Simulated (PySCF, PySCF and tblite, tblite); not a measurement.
# C₆H₁₀F₄: conformers and averaged spectra, part 3 of 4

PySCF and tblite. Atoms count from 0. The steps go on from the part before.

## Step 10: Shieldings, conformer 4: PBE0/6-31G*

What the job is given:

```
{"job": {"xc": "PBE0", "basis": "6-31G*", "kind": "nmr", "pop": false}, "charge": 0, "multiplicity": 1}
F     -2.966973    -0.687983     1.427782
C     -2.645238     0.435532     0.703227
C     -1.998702     0.041917    -0.618036
C     -0.675419    -0.704267    -0.435068
C      0.463508     0.208712     0.014083
C      1.775827    -0.567252     0.131986
C      2.910242     0.344752     0.547100
F      3.119504     1.337938    -0.331991
F      4.075130    -0.314286     0.657162
F      2.692438     0.931058     1.734386
H     -3.580852     0.979385     0.539008
H     -1.977600     1.031339     1.332032
H     -2.696485    -0.602066    -1.156577
H     -1.843826     0.947002    -1.207045
H     -0.402291    -1.168112    -1.384955
H     -0.819020    -1.501378     0.296527
H      0.231186     0.653602     0.982781
H      0.588912     1.018462    -0.708515
H      2.049476    -1.017840    -0.823917
H      1.695036    -1.355837     0.882293
```

What it wrote:

```text
coarse grid: 17064 points
cycle   1  E = -633.2207130920  dE =  1.249e+00  |g| = 1.010e+00  |ddm| = 3.884e+00
cycle   2  E = -633.0715006316  dE =  1.492e-01  |g| = 1.423e+00  |ddm| = 1.533e+00
cycle   3  E = -633.4022279243  dE = -3.307e-01  |g| = 7.200e-02  |ddm| = 8.998e-01
cycle   4  E = -633.4031953457  dE = -9.674e-04  |g| = 3.429e-02  |ddm| = 9.157e-02
cycle   5  E = -633.4034763841  dE = -2.810e-04  |g| = 4.969e-03  |ddm| = 3.443e-02
cycle   6  E = -633.4034814449  dE = -5.061e-06  |g| = 1.532e-03  |ddm| = 6.115e-03
final grid: 167384 points
cycle   7  E = -633.3774020047  dE = -4.946e-05  |g| = 1.162e-02  |ddm| = 2.630e-02
cycle   8  E = -633.3773855349  dE =  1.647e-05  |g| = 1.521e-02  |ddm| = 2.243e-02
cycle   9  E = -633.3774319542  dE = -4.642e-05  |g| = 9.702e-04  |ddm| = 1.189e-02
cycle  10  E = -633.3774321341  dE = -1.799e-07  |g| = 2.549e-04  |ddm| = 9.879e-04
cycle  11  E = -633.3774321457  dE = -1.166e-08  |g| = 5.466e-05  |ddm| = 2.359e-04
cycle  12  E = -633.3774321463  dE = -6.162e-10  |g| = 1.800e-05  |ddm| = 6.497e-05
converged SCF energy = -633.3774321463

GIAO shielding tensors (ppm)
atom      isotropic    diamagn.    paramagn.     s11        s22        s33       span
  0 F      431.996     470.703     -38.708    387.215    443.115    465.658     78.443
  1 C      118.943     241.110    -122.167     84.563    101.400    170.865     86.302
  2 C      164.348     244.580     -80.231    156.029    165.478    171.537     15.508
  3 C      171.298     245.462     -74.164    156.882    170.303    186.710     29.828
  4 C      172.782     248.045     -75.263    155.960    178.361    184.025     28.065
  5 C      159.275     249.908     -90.634    141.328    155.404    181.093     39.765
  6 C       68.172     243.910    -175.738     64.875     66.520     73.121      8.246
  7 F      282.598     474.607    -192.009    200.565    290.235    356.995    156.430
  8 F      274.326     466.311    -191.985    191.523    275.264    356.189    164.666
  9 F      282.676     475.236    -192.561    200.893    290.505    356.629    155.736
 10 H       27.655      27.363       0.293     22.991     27.915     32.059      9.068
 11 H       27.573      29.249      -1.676     23.854     28.456     30.409      6.555
 12 H       30.237      29.239       0.998     25.541     28.703     36.467     10.925
 13 H       31.163      30.334       0.828     26.878     30.624     35.987      9.109
 14 H       31.015      31.722      -0.706     25.247     31.496     36.302     11.055
 15 H       30.469      31.657      -1.189     25.787     31.169     34.450      8.663
 16 H       30.318      33.195      -2.877     24.013     33.213     33.728      9.715
 17 H       30.955      32.949      -1.995     25.206     32.621     35.037      9.831
 18 H       30.459      30.491      -0.033     26.151     31.107     34.118      7.967
 19 H       30.428      30.599      -0.172     26.140     31.035     34.108      7.968
```

It took 25 s on 1 thread of Arm Neoverse V1, shared host; peak memory 0.78 GiB.

This run: HOMO -8.97 eV, LUMO 2.45 eV; dipole 2.10 D.

## Step 11: Shieldings, conformer 5: PBE0/6-31G*

What the job is given:

```
{"job": {"xc": "PBE0", "basis": "6-31G*", "kind": "nmr", "pop": false}, "charge": 0, "multiplicity": 1}
F      3.262897     0.859678     0.852201
C      2.973401     0.028564    -0.204352
C      1.720245    -0.782035     0.091535
C      0.484281     0.112029     0.180957
C     -0.757073    -0.692158     0.561313
C     -2.002285     0.175503     0.758371
C     -2.529585     0.767230    -0.534302
F     -2.631595    -0.140006    -1.517882
F     -1.773095     1.764072    -1.017106
F     -3.760223     1.283570    -0.369360
H      2.840248     0.671667    -1.080060
H      3.847658    -0.615773    -0.340832
H      1.594843    -1.522241    -0.700023
H      1.861812    -1.310683     1.036342
H      0.334885     0.605380    -0.780332
H      0.661867     0.884597     0.931707
H     -0.567016    -1.217622     1.499144
H     -0.958561    -1.442940    -0.205591
H     -1.794167     1.005383     1.436087
H     -2.813685    -0.423538     1.176805
```

What it wrote:

```text
coarse grid: 17064 points
cycle   1  E = -633.2219007844  dE =  1.250e+00  |g| = 1.006e+00  |ddm| = 3.882e+00
cycle   2  E = -633.0776570888  dE =  1.442e-01  |g| = 1.411e+00  |ddm| = 1.528e+00
cycle   3  E = -633.4023671155  dE = -3.247e-01  |g| = 7.477e-02  |ddm| = 8.915e-01
cycle   4  E = -633.4034368019  dE = -1.070e-03  |g| = 3.430e-02  |ddm| = 9.640e-02
cycle   5  E = -633.4037205697  dE = -2.838e-04  |g| = 4.716e-03  |ddm| = 3.489e-02
cycle   6  E = -633.4037251275  dE = -4.558e-06  |g| = 1.655e-03  |ddm| = 5.990e-03
final grid: 167384 points
cycle   7  E = -633.3771321515  dE = -4.732e-05  |g| = 1.132e-02  |ddm| = 2.542e-02
cycle   8  E = -633.3771164349  dE =  1.572e-05  |g| = 1.486e-02  |ddm| = 2.150e-02
cycle   9  E = -633.3771603084  dE = -4.387e-05  |g| = 9.601e-04  |ddm| = 1.140e-02
cycle  10  E = -633.3771604896  dE = -1.812e-07  |g| = 2.314e-04  |ddm| = 9.615e-04
cycle  11  E = -633.3771604995  dE = -9.838e-09  |g| = 5.124e-05  |ddm| = 2.185e-04
cycle  12  E = -633.3771605000  dE = -5.384e-10  |g| = 1.827e-05  |ddm| = 6.114e-05
converged SCF energy = -633.3771605000

GIAO shielding tensors (ppm)
atom      isotropic    diamagn.    paramagn.     s11        s22        s33       span
  0 F      428.878     471.830     -42.952    387.101    436.761    462.772     75.672
  1 C      115.249     239.389    -124.139     82.800    102.351    160.596     77.796
  2 C      162.435     246.106     -83.672    152.076    158.376    176.851     24.775
  3 C      168.606     246.859     -78.254    153.014    168.930    183.874     30.860
  4 C      170.095     246.750     -76.655    158.744    167.330    184.212     25.468
  5 C      160.977     248.440     -87.463    148.820    159.729    174.382     25.562
  6 C       68.022     240.358    -172.336     64.564     66.728     72.773      8.210
  7 F      284.841     475.388    -190.547    201.744    297.102    355.678    153.933
  8 F      271.910     478.070    -206.161    194.600    274.284    346.844    152.244
  9 F      268.780     465.660    -196.880    186.437    264.310    355.594    169.157
 10 H       27.767      28.198      -0.431     23.760     28.157     31.384      7.624
 11 H       27.541      26.871       0.671     22.802     27.973     31.849      9.047
 12 H       31.101      30.973       0.128     26.688     30.939     35.675      8.987
 13 H       30.619      30.670      -0.051     26.440     30.209     35.209      8.769
 14 H       30.491      33.244      -2.753     24.403     31.977     35.094     10.691
 15 H       30.496      32.585      -2.088     25.055     32.136     34.297      9.242
 16 H       30.959      31.708      -0.749     25.437     31.117     36.322     10.885
 17 H       30.498      32.110      -1.613     26.141     31.069     34.283      8.143
 18 H       30.367      29.929       0.439     26.961     29.927     34.214      7.253
 19 H       30.236      28.328       1.908     25.338     29.881     35.488     10.151
```

Wall time 25 s (1 thread of Arm Neoverse V1, shared host); peak memory 0.78 GiB.

Key values: HOMO -8.84 eV, LUMO 2.61 eV; dipole 2.01 D.

## Step 12: Shieldings, conformer 6: PBE0/6-31G*

What the job is given:

```
{"job": {"xc": "PBE0", "basis": "6-31G*", "kind": "nmr", "pop": false}, "charge": 0, "multiplicity": 1}
F     -4.167091    -0.988660     0.143114
C     -3.181982    -0.036210     0.053861
C     -1.810073    -0.691414     0.130394
C     -0.695155     0.345645     0.032883
C      0.682288    -0.308929     0.105999
C      1.798211     0.731683     0.008382
C      3.162606     0.079276     0.081678
F      4.155854     0.979671    -0.002256
F      3.365919    -0.802088    -0.909015
F      3.352874    -0.588564     1.229465
H     -3.330204     0.480589    -0.900328
H     -3.343264     0.661029     0.882923
H     -1.733158    -1.236267     1.073182
H     -1.720297    -1.414938    -0.682111
H     -0.798489     1.066995     0.846341
H     -0.788853     0.890981    -0.908664
H      0.788733    -1.027681    -0.708766
H      0.778917    -0.852660     1.047707
H      1.733870     1.449440     0.828188
H      1.744147     1.272780    -0.938025
```

What it wrote:

```text
coarse grid: 17064 points
cycle   1  E = -633.2226311228  dE =  1.249e+00  |g| = 1.008e+00  |ddm| = 3.886e+00
cycle   2  E = -633.0770005959  dE =  1.456e-01  |g| = 1.417e+00  |ddm| = 1.547e+00
cycle   3  E = -633.4031660501  dE = -3.262e-01  |g| = 7.454e-02  |ddm| = 9.024e-01
cycle   4  E = -633.4042341854  dE = -1.068e-03  |g| = 3.333e-02  |ddm| = 9.251e-02
cycle   5  E = -633.4044957905  dE = -2.616e-04  |g| = 4.966e-03  |ddm| = 3.294e-02
cycle   6  E = -633.4045007681  dE = -4.978e-06  |g| = 1.632e-03  |ddm| = 5.838e-03
final grid: 167384 points
cycle   7  E = -633.3774302227  dE = -5.140e-05  |g| = 1.183e-02  |ddm| = 2.983e-02
cycle   8  E = -633.3774135133  dE =  1.671e-05  |g| = 1.542e-02  |ddm| = 2.306e-02
cycle   9  E = -633.3774614553  dE = -4.794e-05  |g| = 1.055e-03  |ddm| = 1.242e-02
cycle  10  E = -633.3774616685  dE = -2.131e-07  |g| = 2.186e-04  |ddm| = 1.030e-03
cycle  11  E = -633.3774616765  dE = -8.072e-09  |g| = 6.012e-05  |ddm| = 1.989e-04
cycle  12  E = -633.3774616773  dE = -7.776e-10  |g| = 1.783e-05  |ddm| = 6.746e-05
converged SCF energy = -633.3774616773

GIAO shielding tensors (ppm)
atom      isotropic    diamagn.    paramagn.     s11        s22        s33       span
  0 F      423.347     463.918     -40.572    391.524    415.453    463.063     71.539
  1 C      115.151     244.534    -129.384     77.342     99.220    168.890     91.548
  2 C      162.740     244.040     -81.300    141.307    163.605    183.310     42.003
  3 C      170.577     246.807     -76.230    159.484    168.087    184.160     24.676
  4 C      170.030     247.403     -77.373    155.716    169.417    184.958     29.243
  5 C      159.094     250.104     -91.010    140.728    155.311    181.242     40.513
  6 C       68.432     244.916    -176.484     65.321     66.986     72.989      7.668
  7 F      274.178     466.517    -192.339    191.413    274.744    356.377    164.964
  8 F      282.807     474.626    -191.819    201.168    290.835    356.419    155.251
  9 F      282.796     474.241    -191.445    201.154    290.824    356.412    155.258
 10 H       27.692      28.608      -0.916     23.001     29.917     30.160      7.159
 11 H       27.691      28.573      -0.882     23.000     29.918     30.156      7.157
 12 H       30.453      30.489      -0.036     26.260     30.822     34.276      8.015
 13 H       30.456      30.510      -0.054     26.257     30.836     34.273      8.016
 14 H       31.258      32.588      -1.331     26.135     32.214     35.425      9.290
 15 H       31.260      32.605      -1.346     26.135     32.222     35.423      9.288
 16 H       30.633      32.842      -2.209     24.977     32.598     34.322      9.345
 17 H       30.631      32.823      -2.192     24.974     32.599     34.319      9.345
 18 H       30.471      30.762      -0.291     26.195     31.172     34.047      7.852
 19 H       30.471      30.863      -0.392     26.196     31.170     34.046      7.850
```

It took 24 s on 1 thread of Arm Neoverse V1, shared host; peak memory 0.78 GiB.

In short: HOMO -8.90 eV, LUMO 2.37 eV; dipole 1.86 D.

## Step 13: Shieldings, conformer 7: PBE0/6-31G*

What the job is given:

```
{"job": {"xc": "PBE0", "basis": "6-31G*", "kind": "nmr", "pop": false}, "charge": 0, "multiplicity": 1}
F     -3.829971     0.763459    -0.618181
C     -3.020378    -0.114507     0.060172
C     -1.575147     0.362494     0.013956
C     -0.652633    -0.619982     0.731189
C      0.788706    -0.123095     0.835489
C      1.478142    -0.024695    -0.526710
C      2.936637     0.347787    -0.364587
F      3.624282    -0.557988     0.348259
F      3.100242     1.524551     0.258708
F      3.563898     0.453642    -1.547416
H     -3.398846    -0.162692     1.086599
H     -3.137784    -1.089218    -0.425380
H     -1.285315     0.470153    -1.032270
H     -1.513920     1.344964     0.486148
H     -0.669211    -1.580999     0.212927
H     -1.030582    -0.783845     1.742341
H      1.353819    -0.815335     1.463166
H      0.804599     0.856242     1.317616
H      1.017705     0.741515    -1.151292
H      1.440606    -0.981773    -1.050340
```

What it wrote:

```text
coarse grid: 17064 points
cycle   1  E = -633.2216981720  dE =  1.251e+00  |g| = 1.008e+00  |ddm| = 3.888e+00
cycle   2  E = -633.0764365867  dE =  1.453e-01  |g| = 1.415e+00  |ddm| = 1.533e+00
cycle   3  E = -633.4021030522  dE = -3.257e-01  |g| = 7.297e-02  |ddm| = 8.944e-01
cycle   4  E = -633.4031009049  dE = -9.979e-04  |g| = 3.411e-02  |ddm| = 9.132e-02
cycle   5  E = -633.4033724129  dE = -2.715e-04  |g| = 5.719e-03  |ddm| = 3.449e-02
cycle   6  E = -633.4033794544  dE = -7.042e-06  |g| = 1.551e-03  |ddm| = 6.957e-03
final grid: 167384 points
cycle   7  E = -633.3763663408  dE = -5.166e-05  |g| = 1.153e-02  |ddm| = 2.900e-02
cycle   8  E = -633.3763495820  dE =  1.676e-05  |g| = 1.514e-02  |ddm| = 2.234e-02
cycle   9  E = -633.3763958536  dE = -4.627e-05  |g| = 9.880e-04  |ddm| = 1.213e-02
cycle  10  E = -633.3763960381  dE = -1.845e-07  |g| = 2.297e-04  |ddm| = 9.981e-04
cycle  11  E = -633.3763960472  dE = -9.161e-09  |g| = 5.950e-05  |ddm| = 2.165e-04
cycle  12  E = -633.3763960480  dE = -7.624e-10  |g| = 1.882e-05  |ddm| = 7.008e-05
converged SCF energy = -633.3763960480

GIAO shielding tensors (ppm)
atom      isotropic    diamagn.    paramagn.     s11        s22        s33       span
  0 F      422.907     466.446     -43.539    390.490    415.406    462.825     72.335
  1 C      114.881     242.723    -127.842     76.637     99.322    168.684     92.047
  2 C      164.831     245.380     -80.548    144.264    168.959    181.271     37.007
  3 C      172.136     245.194     -73.058    165.379    170.605    180.422     15.043
  4 C      171.380     245.423     -74.043    162.403    169.083    182.653     20.251
  5 C      161.063     250.935     -89.872    142.878    159.542    180.768     37.891
  6 C       67.986     245.443    -177.457     64.130     66.704     73.123      8.992
  7 F      283.094     471.982    -188.888    200.969    290.714    357.598    156.630
  8 F      282.400     474.149    -191.749    200.957    290.726    355.518    154.561
  9 F      273.732     469.022    -195.290    191.009    274.521    355.665    164.656
 10 H       27.683      28.225      -0.541     23.039     29.742     30.269      7.230
 11 H       27.744      28.410      -0.666     23.085     29.956     30.191      7.106
 12 H       30.383      31.435      -1.052     25.432     32.376     33.342      7.910
 13 H       30.719      30.971      -0.252     26.457     30.987     34.712      8.254
 14 H       31.285      31.770      -0.485     26.686     31.196     35.972      9.286
 15 H       30.973      31.280      -0.308     25.464     30.862     36.592     11.127
 16 H       30.424      31.329      -0.905     24.416     31.387     35.470     11.055
 17 H       30.708      31.811      -1.103     25.651     31.578     34.894      9.242
 18 H       30.140      32.088      -1.948     25.064     32.197     33.161      8.097
 19 H       30.711      31.387      -0.676     26.338     31.322     34.472      8.134
```

It took 25 s on 1 thread of Arm Neoverse V1, shared host; peak memory 0.88 GiB.

This run: HOMO -8.97 eV, LUMO 2.44 eV; dipole 1.93 D.

## Step 14: Shieldings, conformer 8: PBE0/6-31G*

What the job is given:

```
{"job": {"xc": "PBE0", "basis": "6-31G*", "kind": "nmr", "pop": false}, "charge": 0, "multiplicity": 1}
F     -3.910965     0.554868     0.498904
C     -2.632043     0.576173    -0.003135
C     -1.964938    -0.772913     0.231533
C     -0.601092    -0.884246    -0.446148
C      0.445484     0.043086     0.169502
C      1.825719    -0.201961    -0.442016
C      2.858268     0.730437     0.155642
F      2.561996     2.023297    -0.048890
F      4.079056     0.533568    -0.367881
F      2.983988     0.575328     1.482267
H     -2.719789     0.798930    -1.072015
H     -2.113673     1.391951     0.509236
H     -1.862613    -0.937395     1.305741
H     -2.626933    -1.546692    -0.162641
H     -0.704096    -0.662085    -1.510416
H     -0.255375    -1.915750    -0.354306
H      0.496232    -0.128674     1.246589
H      0.166663     1.084820     0.004614
H      1.810098    -0.027441    -1.519372
H      2.158865    -1.224622    -0.255718
```

What it wrote:

```text
coarse grid: 17064 points
cycle   1  E = -633.2208422711  dE =  1.250e+00  |g| = 1.008e+00  |ddm| = 3.886e+00
cycle   2  E = -633.0760093107  dE =  1.448e-01  |g| = 1.415e+00  |ddm| = 1.533e+00
cycle   3  E = -633.4011452832  dE = -3.251e-01  |g| = 7.486e-02  |ddm| = 8.931e-01
cycle   4  E = -633.4022118932  dE = -1.067e-03  |g| = 3.408e-02  |ddm| = 9.384e-02
cycle   5  E = -633.4024856807  dE = -2.738e-04  |g| = 4.859e-03  |ddm| = 3.387e-02
cycle   6  E = -633.4024904376  dE = -4.757e-06  |g| = 1.603e-03  |ddm| = 5.846e-03
final grid: 167384 points
cycle   7  E = -633.3760701902  dE = -5.068e-05  |g| = 1.160e-02  |ddm| = 2.777e-02
cycle   8  E = -633.3760534935  dE =  1.670e-05  |g| = 1.520e-02  |ddm| = 2.223e-02
cycle   9  E = -633.3760997587  dE = -4.627e-05  |g| = 1.006e-03  |ddm| = 1.200e-02
cycle  10  E = -633.3760999505  dE = -1.918e-07  |g| = 2.336e-04  |ddm| = 1.011e-03
cycle  11  E = -633.3760999600  dE = -9.476e-09  |g| = 5.439e-05  |ddm| = 2.095e-04
cycle  12  E = -633.3760999606  dE = -5.973e-10  |g| = 1.878e-05  |ddm| = 6.303e-05
converged SCF energy = -633.3760999606

GIAO shielding tensors (ppm)
atom      isotropic    diamagn.    paramagn.     s11        s22        s33       span
  0 F      426.289     462.794     -36.505    391.864    424.054    462.949     71.084
  1 C      115.346     246.619    -131.274     77.623     98.859    169.555     91.932
  2 C      164.351     242.790     -78.439    149.840    163.279    179.934     30.094
  3 C      169.756     245.925     -76.168    158.931    167.715    182.623     23.692
  4 C      171.138     248.245     -77.108    156.246    174.008    183.159     26.913
  5 C      158.892     249.992     -91.100    140.375    155.156    181.146     40.772
  6 C       68.441     243.613    -175.172     65.288     66.989     73.045      7.757
  7 F      282.799     475.597    -192.798    201.190    290.304    356.903    155.713
  8 F      274.400     466.148    -191.748    191.741    275.238    356.221    164.480
  9 F      282.701     474.610    -191.909    200.990    290.945    356.168    155.178
 10 H       27.770      29.520      -1.750     23.053     29.696     30.561      7.509
 11 H       27.400      30.065      -2.665     21.829     28.731     31.640      9.811
 12 H       30.427      29.934       0.493     27.039     29.984     34.259      7.220
 13 H       30.369      29.179       1.190     25.929     29.305     35.874      9.945
 14 H       31.069      31.905      -0.836     26.563     31.237     35.407      8.844
 15 H       30.877      31.467      -0.591     25.496     31.382     35.752     10.256
 16 H       30.841      32.994      -2.154     25.249     32.803     34.470      9.222
 17 H       30.701      33.408      -2.707     24.214     33.780     34.109      9.896
 18 H       30.549      30.649      -0.100     26.280     31.202     34.166      7.886
 19 H       30.523      30.366       0.158     26.386     31.010     34.175      7.789
```

Run time: 25 s. Hardware: 1 thread of Arm Neoverse V1, shared host; peak memory 0.77 GiB.

Key values: HOMO -8.91 eV, LUMO 2.30 eV; dipole 1.95 D.

(Continued in part 4 of 4.)
